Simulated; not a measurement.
**GaHClO (SMILES [O][GaH][Cl]): UCCSD/def2-SVPD**

Aim: the vertical doublet–quartet gap of GaHClO at UCCSD/def2-SVPD, from 2 runs. 

Program for the calculation: unnamed code.

70 further runs of the same task are left out: 1 that didn't finish, 69 set aside as unsound or not needed. Runs told in other sessions of the task aren't counted.

**1. The molecule**

GaHClO has 4 atoms, charge 0, and is taken as a doublet. SMILES: `[O][GaH][Cl]`. The shape is that of a PBE0-D4/def2-TZVP optimisation.

Bond lengths: O1–Ga2 1.796 Å, Ga2–Cl3 2.128 Å, Ga2–H4 1.543 Å. Angles: O1–Ga2–Cl3 112.7°, O1–Ga2–H4 122.7°, Cl3–Ga2–H4 124.6°.

**2. A single-point energy at UCCSD/def2-SVPD**

molecule.yaml

```yaml
crystal:
  periodic: [false, false, false]
  atoms:
    - symbol: O
      position_ang: [-1.739800, -0.117700, -0.212200]
    - symbol: Ga
      position_ang: [0.030900, 0.144300, -0.061200]
    - symbol: Cl
      position_ang: [1.050700, -1.557300, 0.708800]
    - symbol: H
      position_ang: [0.713700, 1.470500, -0.455700]
basis:
  gaussian: {orbitals: def2-SVPD}
magnetization: {spin_polarized: true, initial_magnetization: 1}
correlation: {method: ccsd, frozen_orbitals: {Cl: 5, Ga: 9, H: 0, O: 1}}
accuracy: high
scf: {omitted_lower_state_checks: [cluster_reference, increment]}
```

Launch:

```bash
$ dft run molecule.yaml --threads 1 --pin off --max-ram 3480MiB --events-out events.jsonl --progress --plain --runs-dir runs
```

The program printed, cut to the lines that bear on the results:

```text
Warning: RAYON_NUM_THREADS=1 ignored (pool sized by the plan → 1); use --threads N
Functional definition: HF
  name "HF"
[...]
1788 factors; integrals over basis functions are off by at most 4.1e-9 eV
[...]
mean field -66879.66176183 eV, -2457.7822370844 hartree, gradient 2.7e-8 eV, S^2 0.759593; 3 other end points of the search recorded, 0 dependent functions left out
15 core orbitals not correlated: weight in the atoms' cores, before any rotation towards them, 1.000 or more for the frozen orbitals, at most 0.000 for the correlated occupied ones
reference -66879.66176183 eV, -2457.7822370844 hartree; 14, 13 occupied and 67, 68 virtual orbitals, 1788 factors
second order -13.70083542 eV of doubles, -0.00000000 eV of singles
cycle   1  -13.69319644 eV  change    7.6e-3 eV  update   1.0e-1
[...]
cycle  35  -14.20863346 eV  change   4.3e-11 eV  update   3.2e-9
Total energy: -66893.87039529 eV, -2458.3043947330 hartree
Checks for a lower state left out: cluster_reference, increment
```

Wall time 94 s (1 thread of Arm Neoverse V2, shared host); peak memory 1.1 GiB.

**3. The quartet, same level**

input.yaml

```yaml
crystal:
  periodic: [false, false, false]
  atoms:
    - {symbol: O, position_ang: [-1.739800, -0.117700, -0.212200]}
    - {symbol: Ga, position_ang: [0.030900, 0.144300, -0.061200]}
    - {symbol: Cl, position_ang: [1.050700, -1.557300, 0.708800]}
    - {symbol: H, position_ang: [0.713700, 1.470500, -0.455700]}
basis:
  gaussian:
    orbitals: def2-SVPD
magnetization:
  spin_polarized: true
  initial_magnetization: 3
correlation:
  method: ccsd
  frozen_orbitals: {Cl: 5, Ga: 9, H: 0, O: 1}
accuracy: high
scf:
  omitted_lower_state_checks: [cluster_reference, increment]
```

Launch:

```bash
$ dft run input.yaml --threads 1 --pin off --max-ram 3480MiB --events-out events.jsonl --progress --plain --runs-dir runs
```

The program printed, cut to the lines that bear on the results:

```text
Warning: RAYON_NUM_THREADS=1 ignored (pool sized by the plan → 1); use --threads N
[... 2 set-up lines as earlier in the session ...]
[...]
1788 factors; integrals over basis functions are off by at most 4.1e-9 eV
[...]
mean field -66874.27448831 eV, -2457.5842584341 hartree, gradient 1.9e-8 eV, S^2 3.789484; 13 other end points of the search recorded, 0 dependent functions left out
15 core orbitals not correlated: weight in the atoms' cores, before any rotation towards them, 1.000 or more for the frozen orbitals, at most 0.000 for the correlated occupied ones
reference -66874.27448831 eV, -2457.5842584341 hartree; 15, 12 occupied and 66, 69 virtual orbitals, 1788 factors
second order -12.58017196 eV of doubles, -0.00000000 eV of singles
cycle   1  -12.77371612 eV  change   -1.9e-1 eV  update   1.0e-1
[...]
cycle  62  -13.41648729 eV  change  -4.7e-10 eV  update   1.3e-9
Total energy: -66887.69097560 eV, -2458.0773052481 hartree
Checks for a lower state left out: cluster_reference, increment
```

Run time: 3.5 min. Hardware: 1 thread of Arm Neoverse V2, shared host; peak memory 1.1 GiB.

**4. Results**

Level: UCCSD/def2-SVPD, 15 core orbitals frozen.

| quantity | value |
| --- | --- |
| doublet: total energy | -2458.30439 Eh |
| doublet: correlation energy (15 core orbitals frozen) | -522.2 mEh |
| doublet: ⟨S²⟩ of the reference determinant | 0.760 |
| doublet: T1 diagnostic | 0.016 |
| quartet: total energy | -2458.07731 Eh |
| quartet: correlation energy (15 core orbitals frozen) | -493.0 mEh |
| quartet: ⟨S²⟩ of the reference determinant | 3.789 |
| quartet: T1 diagnostic | 0.038 |
| vertical energy of the quartet above the doublet | 6.179 eV |

At this shape the quartet lies 6.18 eV (143 kcal/mol) above the doublet.
